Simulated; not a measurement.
# HfO2: the cost of one run

Computed with an electronic-structure code (DFT PBE+D3(BJ), scalar-relativistic, plane waves, PAW, unless a step's input says otherwise).

20 further runs of the same task are left out: 20 set aside as unsound or not needed. Runs told in other sessions of the task aren't counted.

**1. The starting structure**

It takes space group P-3m1 (No. 164, trigonal). Conventional cell: a = 3.156 Å, b = 3.156 Å, c = 32.000 Å, α = 90.00°, β = 90.00°, γ = 120.00°. Hf (site symmetry -3m) has 6 O at 2.02 Å in its first shell of neighbours. O (site symmetry 3m) is surrounded by 3 Hf at 2.02 Å.

Structure file:

```
CELL_PARAMETERS angstrom
3.15600 0.00000 0.00000
-1.57800 2.73318 0.00000
0.00000 0.00000 32.00000
ATOMIC_POSITIONS crystal
Hf 0.00000 0.00000 0.50000
O 0.33333 0.66667 0.52727
O 0.66667 0.33333 0.47273
```

This is the geometry of the first run shown, built on a cell relaxed beforehand with the same method.

**2. Plan of the line**

Atoms count from 1 in the order of the input.

The lattice constant and the thickness of a sheet are varied, nothing relaxed.

The axes are (1) lattice constant a of the sheet (both vectors scaled alike): 7 values from 2.983 to 3.502 Å; (2) thickness: height of O2 above O3, all heights scaled alike: 7 values from 1.745 to 2.150 Å.

Nothing else is relaxed. Points are written as (first, second).

**3. Point (3.156 Å, 1.745 Å)**

Along c the cell is not periodic, so the sheet has no images above or below.

Input file input.yaml:

```yaml
crystal:
  lattice:
    - [3.156, 0.0, 0.0]
    - [-1.578, 2.7331761743, 0.0]
    - [0.0, 0.0, 32.0]
  atoms:
    - { symbol: Hf, position: [0.0, 0.0, 0.5] }
    - { symbol: O, position: [0.3333333333, 0.6666666667, 0.527265625] }
    - { symbol: O, position: [0.6666666667, 0.3333333333, 0.472734375] }
  periodic: [true, true, false]
basis:
  ecutwfc: 420
kpoints:
  mp_grid: { grid: [9, 9, 1] }
hamiltonian:
  xc: pbe
  pseudopotentials: { kind: paw, paw: { folder: soft_1 } }
  dispersion: d3bj
scf:
  occupations: { method: gaussian, width: 0.02 }
output:
  forces: true
  stress: true
  eigenvalues: true
```

Command:

```console
$ dft run input.yaml --threads 1 --pin off --max-ram 3072MiB --backend cpu --events-out ev --progress --plain --runs-dir out
```

**Question.** How long does this run take on 1 thread of Arm Neoverse V2, shared host, and how much memory does it need?

About 5.4 s, with a peak of 0.46 GiB.
